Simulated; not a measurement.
# Cl3HSi: molecular dynamics, part 2 of 2

The plan is to follow the molecule's vibrations and see whether its bonds hold. The start is relaxed first. Runs: 157 steps of 0.5 fs under a Nosé-Hoover thermostat at 700 K; 166 steps of 0.5 fs at constant energy, with velocities drawn for 3000 K; 166 steps of 0.5 fs at constant energy, with velocities drawn for 700 K. SMILES of the start: Cl[SiH](Cl)Cl.

RKS r2SCANh-D4/6-31G. The steps go on from the part before.

## Step 11: Run 3

166 steps of 0.5 fs at constant energy, with velocities drawn for 700 K, starting from the last frame of an earlier run, with new velocities.

The input, input.yaml:

```yaml
crystal:
  periodic: [false, false, false]
  atoms:
    - { symbol: Si, position_ang: [-0.033854, 0.133539, -0.031694] }
    - { symbol: Cl, position_ang: [-0.014698, -0.230004, 2.186693] }
    - { symbol: H, position_ang: [1.162853, -0.13531, -1.051211] }
    - { symbol: Cl, position_ang: [-1.037775, 1.794241, -0.866146] }
    - { symbol: Cl, position_ang: [-0.95067, -1.666185, -0.557671] }
basis:
  gaussian: { orbitals: "6-31G" }
hamiltonian:
  xc: r2scanh
  dispersion: d4
md:
  timestep: 0.5
  n_steps: 166
  ensemble: nve
  temperature: 700.0
  initial_velocities: maxwell_boltzmann
  seed: 967942
```

On the command line:

```sh
> dft run input.yaml --threads 1 --pin off --max-ram 2048MiB --backend cpu --events-out ev --progress --plain --runs-dir out
```

What it wrote (excerpt; [...] marks lines left out):

```text
Warning: RAYON_NUM_THREADS=1 ignored (pool sized by the plan → 1); use --threads N
[...]
Functional definition: r2SCANh
[...]
633 factors; integrals over basis functions are off by at most 1.5e-4 eV
[...]
mean field -45456.80105258 eV, -1670.5066269559 hartree, gradient 1.8e-5 eV, S^2 0.000000; 0 other end points of the search recorded, 0 dependent functions left out
[...]
reference -45456.80106036 eV, -1670.5066272417 hartree; 33, 33 occupied and 21, 21 virtual orbitals, 633 factors
md step     0: t =     0.00 fs  T =   700.0 K  F+E_penalty+E_count = -45456.84568760 eV  E_kin = 0.271446 eV  conserved = -45456.57424161 eV  (22 SCF iters)
[...]
md step    21: t =    10.50 fs  T =  1276.1 K  F+E_penalty+E_count = -45457.06941390 eV  E_kin = 0.494865 eV  conserved = -45456.57454904 eV  (27 SCF iters, 3 dispersion substeps)
[...]
md step    42: t =    21.00 fs  T =  1236.8 K  F+E_penalty+E_count = -45457.05496396 eV  E_kin = 0.479613 eV  conserved = -45456.57535074 eV  (27 SCF iters, 3 dispersion substeps)
[...]
md step    63: t =    31.50 fs  T =   956.4 K  F+E_penalty+E_count = -45456.94508809 eV  E_kin = 0.370878 eV  conserved = -45456.57421028 eV  (27 SCF iters, 3 dispersion substeps)
[...]
md step    83: t =    41.50 fs  T =  1396.9 K  F+E_penalty+E_count = -45457.11634213 eV  E_kin = 0.541705 eV  conserved = -45456.57463690 eV  (27 SCF iters, 3 dispersion substeps)
md step    84: t =    42.00 fs  T =  1376.0 K  F+E_penalty+E_count = -45457.10842241 eV  E_kin = 0.533575 eV  conserved = -45456.57484774 eV  (27 SCF iters, 3 dispersion substeps)
```

## Step 12: The output, continued: dynamics from the last frame of an earlier run

Output, continued (excerpt; [...] marks lines left out):

```text
md step    85: t =    42.50 fs  T =  1344.8 K  F+E_penalty+E_count = -45457.09646290 eV  E_kin = 0.521481 eV  conserved = -45456.57498227 eV  (27 SCF iters, 3 dispersion substeps)
[...]
md step   105: t =    52.50 fs  T =  1457.1 K  F+E_penalty+E_count = -45457.13994400 eV  E_kin = 0.565035 eV  conserved = -45456.57490924 eV  (26 SCF iters, 3 dispersion substeps)
[...]
md step   125: t =    62.50 fs  T =  1870.7 K  F+E_penalty+E_count = -45457.29972573 eV  E_kin = 0.725411 eV  conserved = -45456.57431423 eV  (23 SCF iters, 3 dispersion substeps)
[...]
md step   145: t =    72.50 fs  T =   941.0 K  F+E_penalty+E_count = -45456.93991616 eV  E_kin = 0.364911 eV  conserved = -45456.57500472 eV  (26 SCF iters, 3 dispersion substeps)
[...]
md step   165: t =    82.50 fs  T =  2289.2 K  F+E_penalty+E_count = -45457.46302881 eV  E_kin = 0.887724 eV  conserved = -45456.57530460 eV  (26 SCF iters, 3 dispersion substeps)
[...]
md step   166: t =    83.00 fs  T =  2320.1 K  F+E_penalty+E_count = -45457.47487547 eV  E_kin = 0.899698 eV  conserved = -45456.57517741 eV  (23 SCF iters, 3 dispersion substeps)
Total energy: -45457.47488340 eV, -1670.5313897817 hartree
Atom 0 at    -0.019722    -0.057249    -0.055713 Å, force    -0.029249     0.513822     1.901387 eV/Å
Atom 1 at     0.007696     0.081688     2.209915 Å, force    -0.098104    -0.252504    -1.240413 eV/Å
Atom 2 at     1.381749    -0.181212    -0.427374 Å, force     0.535897     0.176572    -0.311408 eV/Å
Atom 3 at    -1.015191     1.736366    -0.663578 Å, force     0.016187     0.060007    -0.221640 eV/Å
Atom 4 at    -1.013068    -1.767546    -0.782171 Å, force    -0.424731    -0.497898    -0.127926 eV/Å
Dipole moment:     0.365687    -0.058828    -0.330352 e Å
```

Run time: 14 min. Hardware: 1 thread of Arm Neoverse V1, shared host; peak memory 0.14 GiB.

## Step 13: What the atoms did

One step in 7; energies are changes from step 0:

```csv
time (fs),T (K),potential energy change (meV/atom),total energy change (meV/atom)
0.0,700,0.0,0.00
3.5,649,4.0,0.00
7.0,1103,-31.4,-0.17
10.5,1276,-44.7,-0.06
14.0,1326,-48.7,-0.13
17.5,989,-22.4,0.01
21.0,1237,-41.9,-0.22
24.5,772,-5.5,0.10
28.0,1065,-28.5,-0.21
31.5,956,-19.9,0.01
35.0,1373,-52.3,-0.09
38.5,1624,-71.8,-0.14
42.0,1376,-52.5,-0.12
45.5,910,-16.3,-0.01
49.0,914,-16.6,0.00
52.5,1457,-58.9,-0.13
56.0,2038,-103.9,-0.11
59.5,2325,-126.2,-0.18
63.0,1831,-87.7,-0.02
66.5,1729,-80.1,-0.24
70.0,859,-12.2,0.14
73.5,1022,-25.2,-0.18
77.0,1103,-31.2,0.03
80.5,1902,-93.3,-0.13
83.0,2320,-125.8,-0.19
```

time (fs), T (K) and a bar:
```
      0.0        700 #
      3.5        649 
      7.0       1103 ########
     11.0       1347 ############
     14.5       1253 ###########
     18.0       1007 ######
     21.5       1227 ##########
     25.5        776 ##
     29.0       1066 #######
     32.5        994 ######
     36.0       1550 ################
     39.5       1522 ###############
     43.5       1236 ##########
     47.0        772 ##
     50.5       1185 #########
     54.0       1585 ################
     57.5       2372 ##############################
     61.5       1995 #######################
     65.0       1792 ####################
     68.5       1266 ###########
     72.0        882 ####
     76.0       1039 #######
     79.5       1619 #################
     83.0       2320 #############################
```

## Step 14: Frames from the trajectory

Extended XYZ, with forces in eV/Å:

```xyz
5
time_fs=10.5 T=1276 dE=-0.2237
Si    0.015    0.117   -0.088   -0.936    0.340    2.224
Cl   -0.025   -0.247    2.206    0.369    0.873   -1.456
H     1.239    0.338   -0.772    1.559   -0.185   -0.200
Cl   -1.055    1.801   -0.874   -0.360    0.228    0.295
Cl   -0.964   -1.655   -0.533   -0.632   -1.256   -0.862
5
time_fs=21.0 T=1237 dE=-0.2093
Si    0.078    0.117   -0.085   -0.284    0.636    2.178
Cl   -0.026   -0.239    2.185    0.053    0.671   -1.006
H     1.544    0.499   -0.138   -0.419   -0.528   -0.639
Cl   -1.080    1.814   -0.872    0.398   -0.571    0.292
Cl   -0.996   -1.681   -0.533    0.253   -0.209   -0.825
5
time_fs=31.0 T=964 dE=-0.1024
Si    0.120    0.135   -0.015    0.258   -0.494    0.723
Cl   -0.026   -0.213    2.138   -0.160    0.576    0.164
H     1.730    0.222    0.015   -1.708    0.001   -0.906
Cl   -1.094    1.812   -0.863    0.889   -0.773    0.480
Cl   -1.021   -1.712   -0.556    0.720    0.691   -0.462
5
time_fs=41.5 T=1397 dE=-0.2707
Si    0.130    0.135    0.075   -2.851   -0.848   -2.465
Cl   -0.028   -0.168    2.096    0.252    0.379    1.853
H     1.385    0.025   -0.606    1.159    0.204   -0.164
Cl   -1.083    1.787   -0.838    0.799   -0.635    0.739
Cl   -1.027   -1.726   -0.592    0.641    0.900    0.038
5
time_fs=52.0 T=1411 dE=-0.2765
Si    0.076    0.100    0.062   -1.748   -0.849   -2.628
Cl   -0.024   -0.112    2.106    0.428    0.277    1.542
H     1.169    0.073   -0.904    1.125    0.042    0.463
Cl   -1.051    1.745   -0.793   -0.027    0.198    0.462
Cl   -1.015   -1.714   -0.629    0.222    0.332    0.161
5
time_fs=62.0 T=1926 dE=-0.4755
Si   -0.017    0.039   -0.042    3.131    0.009    0.827
Cl   -0.010   -0.051    2.155    0.008    0.150   -0.472
H     1.541    0.185   -0.530   -1.942   -0.386    0.557
Cl   -1.020    1.711   -0.738   -0.776    1.198   -0.417
Cl   -0.997   -1.696   -0.661   -0.422   -0.971   -0.495
5
time_fs=72.5 T=941 dE=-0.0942
Si   -0.052   -0.026   -0.110    1.051    1.074    3.604
Cl    0.005    0.017    2.197   -0.480   -0.094   -0.912
H     1.377    0.036   -0.037    1.118   -0.077   -1.062
Cl   -1.009    1.707   -0.692   -0.636    1.169   -0.673
Cl   -0.991   -1.704   -0.709   -1.053   -2.072   -0.958
5
time_fs=83.0 T=2320 dE=-0.6292
Si   -0.020   -0.057   -0.056   -0.029    0.514    1.901
Cl    0.008    0.082    2.210   -0.098   -0.253   -1.240
H     1.382   -0.181   -0.427    0.536    0.177   -0.311
Cl   -1.015    1.736   -0.664    0.016    0.060   -0.222
Cl   -1.013   -1.768   -0.782   -0.425   -0.498   -0.128
```

On run 3: The temperature starts at 700 K and averages 1479 K in the second half, where it ranges from 772 to 2417 K; the start was no minimum (force components up to 1.7 eV/Å), and the potential energy that it sheds (60 meV/atom) turns into motion, which in so few atoms is no thermal temperature. The total energy strays from its start by at most 0.29 meV/atom, 0.3 % of the mean kinetic energy, so a step of 0.5 fs is short enough over this time. The bonds all hold.

## Step 15: Outcome

This closing draws on all 2 parts.

| quantity | value |
| --- | --- |
| relaxation of the start | 3 moves, 0.019 eV lower |
| run 1: length | 157 steps of 0.5 fs |
| run 1: temperature, first and last step | 700 and 322 K |
| run 1: temperature, second half | mean 349 K, from 149 to 602 K |
| run 1: potential energy, second half | +31 meV/atom from this run's first step |
| run 1: largest change of the conserved energy | 0.09 meV/atom |
| run 1: bonds formed or broken | 0 |
| run 2: length | 166 steps of 0.5 fs |
| run 2: temperature, first and last step | 3000 and 983 K |
| run 2: temperature, second half | mean 1178 K, from 438 to 1781 K |
| run 2: potential energy, second half | +141 meV/atom from this run's first step |
| run 2: largest change of the total energy | 0.30 meV/atom |
| run 2: bonds formed or broken | 0 |
| run 3: length | 166 steps of 0.5 fs |
| run 3: temperature, first and last step | 700 and 2320 K |
| run 3: temperature, second half | mean 1479 K, from 772 to 2417 K |
| run 3: potential energy, second half | -60 meV/atom from this run's first step |
| run 3: largest change of the total energy | 0.29 meV/atom |
| run 3: bonds formed or broken | 0 |

Mean temperatures of the second halves: 349 K, 1178 K, 1479 K. No bond formed or broke in any run. A run of 83 fs with 5 atoms shows the motion but fixes no equilibrium value. The nuclei move classically, without zero-point motion, which matters most for hydrogen. The basis is very small, so the numbers are rough.
